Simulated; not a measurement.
# Sr3HfNb: a trial structure relaxed, part 2 of 2

Where does Sr3HfNb go from the start given, cubic perovskite type (Pm-3m, No. 221)?

DFT PBE, scalar-relativistic, plane waves, PAW. The steps go on from the part before.

## Step 4: Full relaxation

Contents of input.yaml:

```yaml
crystal:
  lattice:
    - [5.7727712204, 0.0, 0.0]
    - [0.0, 5.7727712204, 0.0]
    - [0.0, 0.0, 5.7727712204]
  atoms:
    - { symbol: Sr, position: [0.0, 0.5, 0.5] }
    - { symbol: Sr, position: [0.5, 0.0, 0.5] }
    - { symbol: Sr, position: [0.5, 0.5, 0.0] }
    - { symbol: Hf, position: [0.0, 0.0, 0.0] }
    - { symbol: Nb, position: [0.5, 0.5, 0.5] }
basis:
  ecutwfc: 420
kpoints:
  mp_grid: { grid: [8, 8, 8] }
hamiltonian:
  xc: pbe
scf:
  occupations: { method: gaussian, width: 0.1 }
output:
  forces: true
  stress: true
  eigenvalues: true
relax:
  adjacent_minimum: "off"
  f_tol: 0.01
  max_steps: 80
  cell: { stress_tol: 0.05 }
```

The run is started by

```sh
$ dft run input.yaml --threads 1 --pin off --max-ram 2560MiB --backend cpu --events-out ev --progress --plain --runs-dir out
```

The log of the run (excerpt; [...] marks lines left out):

```text
Warning: RAYON_NUM_THREADS=1 ignored (pool sized by the plan → 1); use --threads N
[...]
Pseudopotentials: kind: paw
Pseudopotential: Sr, paw, valence charge 10, recommended cutoff 420 eV (normal), Sr.paw
Pseudopotential: Hf, paw, valence charge 26, recommended cutoff 420 eV (normal), Hf.paw
Pseudopotential: Nb, paw, valence charge 13, recommended cutoff 420 eV (normal), Nb.paw
Functional definition: PBE
[...]
Crystal: 5 atoms, lattice volume = 192.377 Å³
Basis set: ecut = 420 eV, 3791 PW (Γ), exchange–correlation on 80×80×80 points (8 copies of the dense FFT grid, shifted against one another)
Bands: 42, of which v1, the nominal top of the filled ones, is band 35 counted from 1 (34 counted from 0)
Symmetry: 48 space group operations
Space group: Pm-3m (ITA 221), of the structure as read, at distance tolerance 5.8e-5 Å
k-points: 35 of 512
[...]
  atom   3  Sr     0.00000000    -0.00000000     0.00000000
  atom   4  Hf    -0.00000000     0.00000000     0.00000000
  atom   5  Nb     0.00000000     0.00000000    -0.00000000
[...]
--- Stress (GPa, compression-positive) ---
       -0.041133      -0.000000       0.000000
        0.000000      -0.041133       0.000000
        0.000000       0.000000      -0.041133
  P = ⅓ Tr σ = -0.0411 GPa (-0.411 kbar)
--- Band table (eV; the first three rows and the last of 35) ---
[...]
--- Relaxed structure (1 steps of the walk, 1 accepted, 1 SCFs on fresh bases) ---
  F+E_penalty+E_count = -30898.91530226 eV   max|allowed force component| = 6.955e-29 eV/Å   (the final SCF, on the basis selected at the relaxed cell)
  cell:  # Å, volume = 192.3770 Å³
    - [5.7727712204, 0.0, 0.0]
    - [0.0, 5.7727712204, 0.0]
    - [0.0, 0.0, 5.7727712204]
  atoms:
    - { symbol: Sr, position: [0.0, 0.5, 0.5] }
    - { symbol: Sr, position: [0.5, 0.0, 0.5] }
    - { symbol: Sr, position: [0.5, 0.5, 0.0] }
    - { symbol: Hf, position: [0.0, 0.0, 0.0] }
    - { symbol: Nb, position: [0.5, 0.5, 0.5] }
```

It took 32 s on 1 thread of Arm Neoverse V2, shared host; peak memory 0.55 GiB.

Relaxation path:

```
step  E - E(step 1) (eV/cell)  largest force component (eV/Å)  pressure (GPa)  volume (Å³)
   1                   0.0000                          0.0000           -0.04       192.38
   2                   0.0000                          0.0000           -0.04       192.38
```

Step 1 is the start. Step 2 repeats the geometry before it on a plane-wave basis chosen anew for that cell, so its energy need not be comparable with the rows above.

|  | before | after | change |
| --- | --- | --- | --- |
| a (Å) | 5.773 | 5.773 | 0.0 % |
| b (Å) | 5.773 | 5.773 | 0.0 % |
| c (Å) | 5.773 | 5.773 | 0.0 % |
| volume (Å³/atom) | 38.48 | 38.48 | 0.0 % |
| shortest distance (Å) | 2.886 | 2.886 | 0.0 % |
| space group (0.01 Å) | Pm-3m | Pm-3m | same |

The run keeps the 48 symmetry operations of the start, so it could not have lowered the symmetry.

## Step 5: Results

This closing draws on all 2 parts. Changes of volume or cell count from the first structure of part 1.

Formation energies count from the elements, computed with the same settings in runs not shown here.

| quantity | value |
| --- | --- |
| cell | a = 5.773 Å, b = 5.773 Å, c = 5.773 Å, α = 90.00°, β = 90.00°, γ = 90.00° |
| space group | Pm-3m (No. 221) |
| volume | 38.48 Å³/atom |
| gap on the mesh | none (metal) |
| formation energy from the elements | +1.484 eV/atom |

The space group stayed Pm-3m, and from the first guess the volume went from 25.25 to 38.48 Å³/atom. The formation energy of +1.48 eV/atom is positive, so the elements lie lower than this structure; another structure of the compound can lie lower. Spin-orbit coupling is left out for Hf.
